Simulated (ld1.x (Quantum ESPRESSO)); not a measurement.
# A PAW potential for arsenic, from input to tests, part 2 of 2

Aim: build the potential from the settings below, then test how well it stands in for the atom: other configurations, scattering, ghost states and the plane-wave cutoff that it needs.

ld1.x (Quantum ESPRESSO) 7.5; LDA (PW92), scalar-relativistic. The steps go on from the part before.

### 3 Configuration tests

Contents of As.test.in:

```
 &input
   title='As', zed=33., rel=1, dft='PW', iswitch=2,
   config='[Ar] 3d10 4s2 4p3'
 /
 &test
   file_pseudo='As.UPF', nconf=10,
   configts(1)='3s2 3p6 3d10 4s2 4p3',
   configts(2)='3s2 3p6 3d10 4s2 4p2',
   configts(3)='3s2 3p6 3d10 4s2 4p1',
   configts(4)='3s2 3p6 3d10 4s2 4p0',
   configts(5)='3s2 3p6 3d9 4s2 4p4',
   configts(6)='3s2 3p5 3d10 4s2 4p3',
   configts(7)='3s1 3p6 3d10 4s2 4p3',
   configts(8)='3s2 3p6 3d10 4s2 4p2.5',
   configts(9)='3s2 3p6 3d10 4s2 4p3', lsdts(9)=1,
   configts(10)='3s2 3p6 3d10 4s2 4p2', lsdts(10)=1
 /
```

Command:

```sh
$ ld1.x < As.test.in > As.test.out
```

As.test.out, the pseudopotential blocks:

```text
     ---------------------- Testing the pseudopotential ----------------------

     As
     scalar relativistic calculation

     atomic number is 33.00   valence charge is 23.00
     dft =SLA  PW   NOGX NOGC   lsd =0 sic =0 latt =0  beta=0.20 tr2=1.0E-14
     mesh =1209 r(mesh) =  99.83237 xmin = -7.00 dx = 0.01250

     n l     nl             e AE (Ry)        e PS (Ry)    De AE-PS (Ry)
     1 0     3S   1( 2.00)      -13.92804      -13.92776       -0.00029
     2 1     3P   1( 6.00)       -9.80593       -9.80562       -0.00031
     3 2     3D   1(10.00)       -3.00590       -3.00562       -0.00027
     2 0     4S   1( 2.00)       -1.08040       -1.08038       -0.00002
     3 1     4P   1( 3.00)       -0.39261       -0.39258       -0.00003

     eps = 1.9E-16  iter =  8

     Etot =   -4515.506591 Ry,   -2257.753296 Ha,  -61436.596975 eV
     Etotps =  -765.050057 Ry,    -382.525028 Ha,  -10409.036296 eV

     Ekin =     729.598313 Ry,     364.799156 Ha,    9926.690744 eV
     Encl =   -1894.192880 Ry,    -947.096440 Ha,  -25771.807034 eV
     Ehrt =     560.555633 Ry,     280.277816 Ha,    7626.747918 eV
     Ecxc =    -161.011123 Ry,     -80.505561 Ha,   -2190.667924 eV
     (Ecc =     -54.394056 Ry,     -27.197028 Ha,    -740.068830 eV)

     ---------------------- End of pseudopotential test ----------------------

     ---------------------- Testing the pseudopotential ----------------------

     As
     [...]
     n l     nl             e AE (Ry)        e PS (Ry)    De AE-PS (Ry)
     1 0     3S   1( 2.00)      -14.64890      -14.64849       -0.00041
     2 1     3P   1( 6.00)      -10.52665      -10.52620       -0.00045
     3 2     3D   1(10.00)       -3.72493       -3.72450       -0.00043
     2 0     4S   1( 2.00)       -1.73489       -1.73486       -0.00003
     3 1     4P   1( 2.00)       -0.99511       -0.99504       -0.00007

     eps = 4.0E-15  iter =  9

     Etot =   -4514.821617 Ry,   -2257.410809 Ha,  -61427.277426 eV
     Etotps =  -764.365023 Ry,    -382.182512 Ha,  -10399.715940 eV
     dEtot_ae =       0.684974 Ry
     dEtot_ps =       0.685034 Ry,   Delta E=      -0.000059 Ry

     [...]
     ---------------------- End of pseudopotential test ----------------------

     ---------------------- Testing the pseudopotential ----------------------

     As
     [...]
     n l     nl             e AE (Ry)        e PS (Ry)    De AE-PS (Ry)
     1 0     3S   1( 2.00)      -15.50353      -15.50313       -0.00041
     2 1     3P   1( 6.00)      -11.38091      -11.38044       -0.00047
     3 2     3D   1(10.00)       -4.57566       -4.57517       -0.00049
     2 0     4S   1( 2.00)       -2.48239       -2.48242        0.00002
     3 1     4P   1( 1.00)       -1.68699       -1.68690       -0.00009

     eps = 7.2E-15  iter =  9

     Etot =   -4513.487081 Ry,   -2256.743541 Ha,  -61409.120143 eV
     Etotps =  -763.030374 Ry,    -381.515187 Ha,  -10381.557111 eV
     dEtot_ae =       2.019510 Ry
     dEtot_ps =       2.019683 Ry,   Delta E=      -0.000173 Ry

     [...]
     ---------------------- End of pseudopotential test ----------------------

     ---------------------- Testing the pseudopotential ----------------------

     As
     [...]
     n l     nl             e AE (Ry)        e PS (Ry)    De AE-PS (Ry)
     1 0     3S   1( 2.00)      -16.46693      -16.46697        0.00004
     2 1     3P   1( 6.00)      -12.34359      -12.34352       -0.00007
     3 2     3D   1(10.00)       -5.53273       -5.53255       -0.00018
     2 0     4S   1( 2.00)       -3.29720       -3.29745        0.00025
     3 1     4P   1( 0.00)       -2.44372       -2.44375        0.00004

     eps = 7.7E-15  iter = 11

     Etot =   -4511.426503 Ry,   -2255.713252 Ha,  -61381.084547 eV
     Etotps =  -760.969534 Ry,    -380.484767 Ha,  -10353.517957 eV
     dEtot_ae =       4.080088 Ry
     dEtot_ps =       4.080523 Ry,   Delta E=      -0.000435 Ry

     [...]
     ---------------------- End of pseudopotential test ----------------------

     ---------------------- Testing the pseudopotential ----------------------

     As
     [...]
     n l     nl             e AE (Ry)        e PS (Ry)    De AE-PS (Ry)
     1 0     3S   1( 2.00)      -14.76421      -14.76417       -0.00004
     2 1     3P   1( 6.00)      -10.62532      -10.62509       -0.00023
     3 2     3D   1( 9.00)       -3.79190       -3.79237        0.00047
     2 0     4S   1( 2.00)       -1.24484       -1.24414       -0.00070
     3 1     4P   1( 4.00)       -0.48516       -0.48499       -0.00017

     eps = 9.8E-15  iter = 18

     Etot =   -4512.550830 Ry,   -2256.275415 Ha,  -61396.381789 eV
     Etotps =  -762.093294 Ry,    -381.046647 Ha,  -10368.807487 eV
     dEtot_ae =       2.955762 Ry
     dEtot_ps =       2.956763 Ry,   Delta E=      -0.001001 Ry

     [...]
     ---------------------- End of pseudopotential test ----------------------

     ---------------------- Testing the pseudopotential ----------------------

     As
     [...]
     n l     nl             e AE (Ry)        e PS (Ry)    De AE-PS (Ry)
     1 0     3S   1( 2.00)      -15.57142      -15.57112       -0.00031
     2 1     3P   1( 5.00)      -11.43332      -11.43315       -0.00017
     3 2     3D   1(10.00)       -4.58022       -4.57975       -0.00046
     2 0     4S   1( 2.00)       -1.94218       -1.94129       -0.00089
     3 1     4P   1( 3.00)       -1.13304       -1.13293       -0.00011

     eps = 8.4E-15  iter = 17

     Etot =   -4504.910741 Ry,   -2252.455370 Ha,  -61292.433084 eV
     Etotps =  -754.449800 Ry,    -377.224900 Ha,  -10264.812460 eV
     dEtot_ae =      10.595851 Ry
     dEtot_ps =      10.600256 Ry,   Delta E=      -0.004406 Ry

     [...]
     ---------------------- End of pseudopotential test ----------------------

     ---------------------- Testing the pseudopotential ----------------------

     As
     [...]
     n l     nl             e AE (Ry)        e PS (Ry)    De AE-PS (Ry)
     1 0     3S   1( 1.00)      -15.58865      -15.58834       -0.00031
     2 1     3P   1( 6.00)      -11.44888      -11.44873       -0.00015
     3 2     3D   1(10.00)       -4.59686       -4.59669       -0.00016
     2 0     4S   1( 2.00)       -1.94315       -1.94202       -0.00113
     3 1     4P   1( 3.00)       -1.13336       -1.13328       -0.00009

     eps = 3.6E-15  iter = 16

     Etot =   -4500.771362 Ry,   -2250.385681 Ha,  -61236.113973 eV
     Etotps =  -750.311021 Ry,    -375.155511 Ha,  -10208.501499 eV
     dEtot_ae =      14.735229 Ry
     dEtot_ps =      14.739036 Ry,   Delta E=      -0.003807 Ry

     [...]
     ---------------------- End of pseudopotential test ----------------------

     ---------------------- Testing the pseudopotential ----------------------

     As
     [...]
     n l     nl             e AE (Ry)        e PS (Ry)    De AE-PS (Ry)
     1 0     3S   1( 2.00)      -14.26945      -14.26909       -0.00035
     2 1     3P   1( 6.00)      -10.14729      -10.14691       -0.00039
     3 2     3D   1(10.00)       -3.34662       -3.34627       -0.00035
     2 0     4S   1( 2.00)       -1.39381       -1.39378       -0.00003
     3 1     4P   1( 2.50)       -0.68071       -0.68066       -0.00005

     eps = 5.0E-15  iter = 10

     Etot =   -4515.239515 Ry,   -2257.619757 Ha,  -61432.963214 eV
     Etotps =  -764.782950 Ry,    -382.391475 Ha,  -10405.402126 eV
     dEtot_ae =       0.267077 Ry
     dEtot_ps =       0.267107 Ry,   Delta E=      -0.000030 Ry

     [...]
     ---------------------- End of pseudopotential test ----------------------

     ---------------------- Testing the pseudopotential ----------------------

     As
     [...]
     n l     nl             e AE (Ry)        e PS (Ry)    De AE-PS (Ry)
     1 0     3S   1( 1.00)      -13.90885      -13.90867       -0.00019
     2 1     3P   1( 3.00)       -9.78778       -9.78755       -0.00023
     3 2     3D   1( 5.00)       -2.99174       -2.99154       -0.00019
     2 0     4S   1( 1.00)       -1.12645       -1.12645        0.00000
     3 1     4P   1( 3.00)       -0.43773       -0.43772       -0.00002
     1 0     3S   2( 1.00)      -13.89718      -13.89698       -0.00019
     2 1     3P   2( 3.00)       -9.77405       -9.77383       -0.00021
     3 2     3D   2( 5.00)       -2.96990       -2.96971       -0.00019
     2 0     4S   2( 1.00)       -0.97930       -0.97930       -0.00001
     3 1     4P   2( 0.00)       -0.29795       -0.29793       -0.00001

     eps = 3.8E-15  iter = 14

     Etot =   -4515.609828 Ry,   -2257.804914 Ha,  -61438.001577 eV
     Etotps =  -765.153308 Ry,    -382.576654 Ha,  -10410.441100 eV
     dEtot_ae =      -0.103236 Ry
     dEtot_ps =      -0.103251 Ry,   Delta E=       0.000015 Ry

     [...]
     ---------------------- End of pseudopotential test ----------------------

     ---------------------- Testing the pseudopotential ----------------------

     As
     [...]
     n l     nl             e AE (Ry)        e PS (Ry)    De AE-PS (Ry)
     1 0     3S   1( 1.00)      -14.64354      -14.64322       -0.00032
     2 1     3P   1( 3.00)      -10.52214      -10.52176       -0.00038
     3 2     3D   1( 5.00)       -3.72359       -3.72323       -0.00036
     2 0     4S   1( 1.00)       -1.78041       -1.78040       -0.00001
     3 1     4P   1( 2.00)       -1.04001       -1.03994       -0.00007
     1 0     3S   2( 1.00)      -14.63404      -14.63368       -0.00035
     2 1     3P   2( 3.00)      -10.51096      -10.51057       -0.00039
     3 2     3D   2( 5.00)       -3.70589       -3.70552       -0.00037
     2 0     4S   2( 1.00)       -1.66289       -1.66289       -0.00000
     3 1     4P   2( 0.00)       -0.92408       -0.92404       -0.00004

     eps = 9.4E-15  iter = 13

     Etot =   -4514.878708 Ry,   -2257.439354 Ha,  -61428.054186 eV
     Etotps =  -764.422109 Ry,    -382.211054 Ha,  -10400.492628 eV
     dEtot_ae =       0.627883 Ry
     dEtot_ps =       0.627948 Ry,   Delta E=      -0.000065 Ry

     [...]
     ---------------------- End of pseudopotential test ----------------------
```

Energies count from the reference configuration 3s2 3p6 3d10 4s2 4p3; the error is all-electron less pseudo. Spin-polarised rows fill open shells by Hund's rule and count from the unpolarised reference.

| valence configuration | charge | ΔE all-electron (eV) | error AE − PS (meV) |
| --- | --- | --- | --- |
| 3s2 3p6 3d10 4s2 4p2 | +1 | 9.320 | -0.8 |
| 3s2 3p6 3d10 4s2 4p1 | +2 | 27.477 | -2.4 |
| 3s2 3p6 3d10 4s2 4p0 | +3 | 55.512 | -5.9 |
| 3s2 3p6 3d9 4s2 4p4 | 0 | 40.215 | -14 |
| 3s2 3p5 3d10 4s2 4p3 | +1 | 144.164 | -60 |
| 3s1 3p6 3d10 4s2 4p3 | +1 | 200.483 | -52 |
| 3s2 3p6 3d10 4s2 4p2.5 | +0.5 | 3.634 | -0.4 |
| 3s2 3p6 3d10 4s2 4p3 (spin-polarised) | 0 | -1.405 | +0.2 |
| 3s2 3p6 3d10 4s2 4p2 (spin-polarised) | +1 | 8.543 | -0.9 |

### 4 Scattering by logarithmic derivatives

Taken from the files of the generation run. The phase is arctan(r·u′/u) with u = r·R, unwrapped, with energies in Ry. A pole is an energy at which the radial function vanishes at the test radius. The pseudo phase is shifted by a multiple of π to meet the all-electron one at the reference energy. Levels narrower than the energy grid can be missing from the poles. The last column is the largest difference on the grid between −1 and +1 Ry.

```tsv
channel	radius (bohr)	reference (Ry)	poles AE	poles PS	window around the reference with phases within 0.05 rad (Ry)	largest difference near zero (rad)
s	1.35	-1.08	-13.66	-13.66	the whole range	0.001
p	1.35	-0.39	-9.41	-9.41	the whole range	0.002
d	1.35	-3.01	-2.29	-2.29	the whole range	0.000
```

Phases (rad) along the scan:

```
E (Ry)    p AE    p PS    d AE    d PS
-16.00   1.355   1.354   1.381   1.381
-15.04   1.343   1.342   1.375   1.375
-14.08   1.328   1.326   1.368   1.368
-13.12   1.306   1.304   1.359   1.359
-12.16   1.270   1.268   1.350   1.350
-11.20   1.184   1.181   1.340   1.340
-10.24   0.322   0.316   1.327   1.327
 -9.28  -1.609  -1.610   1.312   1.312
 -8.32  -1.731  -1.732   1.292   1.292
 -7.36  -1.781  -1.782   1.266   1.266
 -6.40  -1.817  -1.818   1.229   1.229
 -5.44  -1.849  -1.851   1.165   1.165
 -4.48  -1.885  -1.886   1.010   1.010
 -3.52  -1.925  -1.927   0.061   0.061
 -2.56  -1.977  -1.978  -1.477  -1.477
 -1.60  -2.046  -2.046  -1.699  -1.699
 -0.64  -2.145  -2.145  -1.793  -1.793
  0.32  -2.298  -2.298  -1.864  -1.864
  1.28  -2.553  -2.557  -1.936  -1.936
  2.24  -2.978  -2.996  -2.025  -2.025
  3.20  -3.519  -3.557  -2.151  -2.150
  4.16  -3.945  -3.988  -2.353  -2.351
```

### 5 Plane-wave convergence, by spherical Bessel functions

This step uses the generator's waves and projectors in a separate script. Basis: spherical Bessel functions vanishing at 20 bohr, q² up to the cutoff; potential fixed at the reference.

All-electron valence levels (Ry): 3s -13.9280, 4s -1.0804, 3p -9.8059, 4p -0.3926, 3d -3.0059. The lowest levels of each channel (Ry) by cutoff; the last column sums, over occupied levels, occupation times the distance from the level at 400 Ry. A positive value at high cutoff is not a bound level.

| cutoff (Ry) | s #1 | s #2 | p #1 | p #2 | d #1 | f #1 | Σ f·Δε (mRy) |
| --- | --- | --- | --- | --- | --- | --- | --- |
| 8 | -11.2195 | -0.5172 | -0.9476 | 0.0068 | 0.0595 | 0.1138 | 91545.8 |
| 18 | -13.4646 | -0.7976 | -4.6869 | -0.2379 | -0.1025 | 0.1138 | 61705.4 |
| 30 | -13.8501 | -0.9069 | -9.3485 | -0.3869 | -1.2098 | 0.1138 | 21226.2 |
| 50 | -13.9266 | -1.0220 | -9.8029 | -0.3924 | -2.7531 | 0.1138 | 2666.4 |
| 70 | -13.9272 | -1.0721 | -9.8047 | -0.3926 | -2.9848 | 0.1138 | 236.9 |
| 110 | -13.9279 | -1.0798 | -9.8058 | -0.3926 | -3.0045 | 0.1138 | 16.2 |
| 140 | -13.9280 | -1.0803 | -9.8059 | -0.3926 | -3.0056 | 0.1138 | 3.5 |
| 160 | -13.9280 | -1.0804 | -9.8059 | -0.3926 | -3.0058 | 0.1138 | 1.8 |
| 200 | -13.9280 | -1.0804 | -9.8059 | -0.3926 | -3.0058 | 0.1138 | 1.0 |
| 260 | -13.9281 | -1.0804 | -9.8059 | -0.3926 | -3.0059 | 0.1138 | 0.4 |
| 400 | -13.9281 | -1.0804 | -9.8059 | -0.3926 | -3.0059 | 0.1138 | 0.0 |

The sum stays within 10 mRy from 140 Ry and within 1 mRy from 200 Ry. The sum leaves out empty levels, which can need more. Ghost test: no level below the all-electron spectrum of its channel (s, p, d, f tested).

### 6 Outcome

What follows sums up all 2 parts.

| quantity | value |
| --- | --- |
| cutoffs for 10 and 1 mRy, occupied levels | 140 Ry and 200 Ry |
| bound ghosts | none found |
| largest test error (AE − PS), unpolarised tests | -60 meV, for 3s2 3p5 3d10 4s2 4p3 |
| largest phase difference near zero energy, channels read | 0.002 rad |
| lowest eigenvalue of the overlap (Bessel basis) | 0.028 (s) |

In words: The worst unpolarised test, 3s2 3p5 3d10 4s2 4p3, is off by 60 meV on 144.2 eV; by total energies transferability rates as fair. That test lies far up in energy; among those under 40 eV, nearer to bonding, the largest error is 2.4 meV. The potential is very hard: the looser tolerance needs 140 Ry. The slowest occupied level is 3d: taken alone it needs 120 Ry to come within 1 mRy, against 90 Ry for 4s. It is free of bound ghosts as far as tested. Near zero energy the phases of the channels with partial waves agree within 0.002 rad. These are tests on the free atom; a crystal test is still owed.

Time and hardware: the calculation behind this took 2.5 s (wall time) on one thread of Intel Xeon 6975P-C. The machine was shared with other jobs, which can slow a run.
